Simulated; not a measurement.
# Cs2Rh: structure types compared, part 2 of 4

2 trial structures of Cs2Rh are relaxed, then compared.

DFT PBE, scalar-relativistic, plane waves, PAW. Earlier steps stand in the parts before.

**4. Changing settings: hubbard.sites [{species: Rh, l: d, u_eff: 4.0}], hubbard.double_counting fll**

The input, input.yaml:

```yaml
crystal:
  lattice:
    - [5.7544238959, 0.0, 0.0]
    - [-2.8772119479, 4.9834772781, 0.0]
    - [0.0, 0.0, 3.6580328939]
  atoms:
    - { symbol: Cs, position: [0.3333333333, 0.6666666667, 0.5] }
    - { symbol: Cs, position: [0.6666666667, 0.3333333333, 0.5] }
    - { symbol: Rh, position: [0.0, 0.0, 0.0] }
basis:
  ecutwfc: 420
kpoints:
  mp_grid: { grid: [12, 12, 12] }
hamiltonian:
  xc: pbe
  hubbard: { sites: [{ species: Rh, l: d, u_eff: 4.0 }], double_counting: fll }
scf:
  occupations: { method: gaussian, width: 0.1 }
output:
  forces: true
  eigenvalues: true
  stress: true
relax:
  adjacent_minimum: "off"
  f_tol: 0.01
  max_steps: 80
  cell: { stress_tol: 0.05 }
```

On the command line:

```bash
$ dft run input.yaml --threads 1 --pin off --max-ram 2560MiB --backend cpu --events-out ev --progress --plain --runs-dir out
```

Log, shortened:

```text
Warning: RAYON_NUM_THREADS=1 ignored (pool sized by the plan → 1); use --threads N
Cs: projections on atomic orbitals take those of the free atom [Kr 4d10] 5s2 5p6 6s1, of charge +0.00 (hamiltonian.pseudopotentials.projection_atoms); the dataset's partial waves leave at most 8.5e-6 of an orbital's norm unspanned inside its sphere
[...]
  cell:  # Å, volume = 112.5034 Å³
    - [5.969889599679365, -2.9948308284009235e-11, 3.608710673840069e-18]
    - [-2.9849447998137464, 5.170076051125816, -1.8043553369043567e-18]
    - [2.2940232746391187e-18, -9.95870466482572e-35, 3.645039730480305]
  atoms:
    - { symbol: Cs, position: [0.33333333333333326, 0.6666666666666666, 0.5] }
    - { symbol: Cs, position: [0.6666666666666665, 0.3333333333333333, 0.5] }
    - { symbol: Rh, position: [1.3515199766654965e-35, 4.562411281517061e-35, 1.1591269220898192e-69] }
```

Run time: 1.8 min. Hardware: 1 thread of Arm Neoverse V2, shared host; peak memory 0.74 GiB.

| run | ending | energy change | pressure (GPa) | gap (eV) | force (eV/Å) | cycles | time |
| --- | --- | --- | --- | --- | --- | --- | --- |
| step 3 | converged | 0 | 0.0 | 0.00 | 0.00 | - | 94 s |
| variant | converged | +571.3 meV/atom (U changed: no physical gain or loss) | 0.0 | 0.00 | 0.00 | - | 1.8 min |

Changing the Hubbard U moves the energy by +571.3 meV/atom, and the final volume goes from 112.17 to 112.50 Å³. The U term adds an energy of its own, so the shift says nothing about which run is better.

**5. Relaxing again on a mesh for the new cell (candidate A)**

The input, input.yaml:

```yaml
crystal:
  lattice:
    - [6.0627541993, 0.0, 0.0]
    - [-3.0313770996, 5.2504991535, 0.0]
    - [0.0, 0.0, 3.5237317305]
  atoms:
    - { symbol: Cs, position: [0.3333333333, 0.6666666667, 0.5] }
    - { symbol: Cs, position: [0.6666666667, 0.3333333333, 0.5] }
    - { symbol: Rh, position: [0.0, 0.0, 0.0] }
basis:
  ecutwfc: 420
kpoints:
  mp_grid: { grid: [12, 12, 14] }
hamiltonian:
  xc: pbe
scf:
  occupations: { method: gaussian, width: 0.1 }
output:
  forces: true
  stress: true
  eigenvalues: true
relax:
  adjacent_minimum: "off"
  f_tol: 0.01
  max_steps: 80
  cell: { stress_tol: 0.05 }
```

On the command line:

```bash
$ dft run input.yaml --threads 1 --pin off --max-ram 2560MiB --backend cpu --events-out ev --progress --plain --runs-dir out
```

Log, shortened:

```text
Warning: RAYON_NUM_THREADS=1 ignored (pool sized by the plan → 1); use --threads N
[...]
[... 4 set-up lines as earlier in the session ...]
[...]
Crystal: 3 atoms, lattice volume = 112.169 Å³
[...]
  F+E_penalty+E_count = -17741.79692858 eV   max|allowed force component| = 2.930e-17 eV/Å   (the final SCF, on the basis selected at the relaxed cell)
  cell:  # Å, volume = 112.1691 Å³
    - [6.062754199303127, -2.886762177226244e-11, 0.0]
    - [-3.0313770996265634, 5.250499153511726, 0.0]
    - [0.0, 0.0, 3.5237317305]
  atoms:
    - { symbol: Cs, position: [0.3333333333333333, 0.6666666666666666, 0.5] }
    - { symbol: Cs, position: [0.6666666666666666, 0.3333333333333333, 0.5] }
    - { symbol: Rh, position: [0.0, 0.0, 0.0] }
```

It took 45 s on 1 thread of Arm Neoverse V2, shared host; peak memory 0.59 GiB.

Step by step:

```
step  energy from step 1 (eV/cell)  largest force component (eV/Å)  pressure (GPa)  volume (Å³)
   1                        0.0000                          0.0000            0.00       112.17
   2                        0.0000                          0.0000            0.00       112.17
```

Step 1 is the start. Step 2 repeats the geometry before it on a plane-wave basis chosen anew for that cell, so its energy need not be comparable with the rows above.

|  | before | after | change |
| --- | --- | --- | --- |
| a (Å) | 6.063 | 6.063 | 0.0 % |
| b (Å) | 6.063 | 6.063 | 0.0 % |
| c (Å) | 3.524 | 3.524 | 0.0 % |
| volume (Å³/atom) | 37.39 | 37.39 | 0.0 % |
| shortest distance (Å) | 3.500 | 3.500 | 0.0 % |
| space group (0.01 Å) | P6/mmm | P6/mmm | same |

Forces and stress were held to the start's 24 operations: a distortion of lower symmetry was not tested.

**6. Changing settings: dispersion d3bjatm**

input.yaml, as its differences from that of step 5:

```diff
@@ -15,2 +15,3 @@
   xc: pbe
+  dispersion: d3bjatm
 scf:
@@ -19,8 +20,3 @@
   forces: true
+  eigenvalues: true
   stress: true
-  eigenvalues: true
-relax:
-  adjacent_minimum: "off"
-  f_tol: 0.01
-  max_steps: 80
-  cell: { stress_tol: 0.05 }
```

On the command line:

```bash
$ dft run input.yaml --threads 1 --pin off --max-ram 2560MiB --backend cpu --events-out ev --progress --plain --runs-dir out
```

Log, shortened:

```text
Warning: RAYON_NUM_THREADS=1 ignored (pool sized by the plan → 1); use --threads N
[...]
[... 4 set-up lines as earlier in the session ...]
[...]
Crystal: 3 atoms, lattice volume = 112.169 Å³
[...]
Fermi energy:    8.335621 eV
[...]
--- Forces (eV/Å), atoms counted from 1 ---
  atom   1  Cs     0.00000000    -0.00000000     0.00000000
  atom   2  Cs    -0.00000000     0.00000000     0.00000000
  atom   3  Rh     0.00000000     0.00000000     0.00000000
[...]
--- Stress (GPa, compression-positive) ---
       -0.951607       0.000000       0.000000
        0.000000      -0.951607       0.000000
        0.000000       0.000000      -1.093651
  P = ⅓ Tr σ = -0.9990 GPa (-9.990 kbar)
--- Band table (eV; the first three rows and the last of 152) ---
[... band rows left out ...]
[...]
```

Run time: 21 s. Hardware: 1 thread of Arm Neoverse V2, shared host; peak memory 0.56 GiB.

| run | ending | energy change | pressure (GPa) | gap (eV) | force (eV/Å) | cycles | time |
| --- | --- | --- | --- | --- | --- | --- | --- |
| step 5 | converged | 0 | 0.0 | 0.00 | 0.00 | - | 45 s |
| variant | converged | -250.9 meV/atom (offset of the dispersion model) | -1.0 | 0.00 | 0.00 | 9 | 21 s |

Changing the dispersion term moves the energy by -250.9 meV/atom, and the pressure goes from 0.0 to -1.0 GPa. The dispersion term adds attraction between atoms and pulls the pressure down.

**7. Candidate B: ThCu2 type (P6/mmm, No. 191)**

The structure is hexagonal, space group P6/mmm (No. 191). The conventional cell has a = 5.281 Å, b = 5.281 Å, c = 4.169 Å, α = 90.00°, β = 90.00°, γ = 120.00°. Around Cs (site symmetry -6m2) lie 3 Cs at 3.05 Å. Around Rh (site symmetry 6/mmm) lie 12 Cs at 3.69 Å and 2 Rh at 4.17 Å.

```cif
data_structure
_symmetry_space_group_name_H-M 'P6/mmm'
_symmetry_Int_Tables_number 191
_cell_length_a 5.2810
_cell_length_b 5.2810
_cell_length_c 4.1692
_cell_angle_alpha 90.000
_cell_angle_beta 90.000
_cell_angle_gamma 120.000
_cell_volume 100.70
loop_
_atom_site_label
_atom_site_type_symbol
_atom_site_symmetry_multiplicity
_atom_site_Wyckoff_symbol
_atom_site_fract_x
_atom_site_fract_y
_atom_site_fract_z
_atom_site_occupancy
Cs1 Cs 2 d 0.33333 0.66667 0.50000 1
Rh1 Rh 1 a 0.00000 0.00000 0.00000 1
```

**8. Probe: one point at the start (candidate B)**

The input, input.yaml:

```yaml
crystal:
  lattice:
    - [5.2810068479, 0.0, 0.0]
    - [-2.6405034239, 4.5734860879, 0.0]
    - [0.0, 0.0, 4.1692163517]
  atoms:
    - { symbol: Cs, position: [0.3333333333, 0.6666666667, 0.5] }
    - { symbol: Cs, position: [0.6666666667, 0.3333333333, 0.5] }
    - { symbol: Rh, position: [0.0, 0.0, 0.0] }
basis:
  ecutwfc: 420
kpoints:
  mp_grid: { grid: [6, 6, 4] }
hamiltonian:
  xc: pbe
scf:
  occupations: { method: gaussian, width: 0.1 }
  lower_state_search: "off"
output:
  forces: true
  stress: true
  eigenvalues: true
```

On the command line:

```bash
$ dft run input.yaml --threads 1 --pin off --max-ram 2560MiB --backend cpu --events-out ev --progress --plain --runs-dir out
```

Log, shortened:

```text
Warning: RAYON_NUM_THREADS=1 ignored (pool sized by the plan → 1); use --threads N
[...]
[... 4 set-up lines as earlier in the session ...]
[...]
Crystal: 3 atoms, lattice volume = 100.697 Å³
[...]
Fermi energy:    8.910941 eV
[...]
--- Forces (eV/Å), atoms counted from 1 ---
  atom   1  Cs     0.00000000     0.00000000     0.00000000
  atom   2  Cs    -0.00000000    -0.00000000     0.00000000
  atom   3  Rh    -0.00000000    -0.00000000     0.00000000
[...]
--- Stress (GPa, compression-positive) ---
       12.794019      -0.000000      -0.000000
       -0.000000      12.794019       0.000000
       -0.000000       0.000000      -3.526675
  P = ⅓ Tr σ = 7.3538 GPa (73.538 kbar)
--- Band table (eV; the first three rows and the last of 21) ---
[... band rows left out ...]
[...]
```

It took 2.9 s on 1 thread of Arm Neoverse V2, shared host; peak memory 0.36 GiB.

Read-out: pressure 7.4 GPa, largest force 0.00 eV/Å, gap on this mesh none (metal). With stress or forces this large, a rough relaxation on a coarse mesh goes ahead of the careful one.

[end of part 2 of 4]
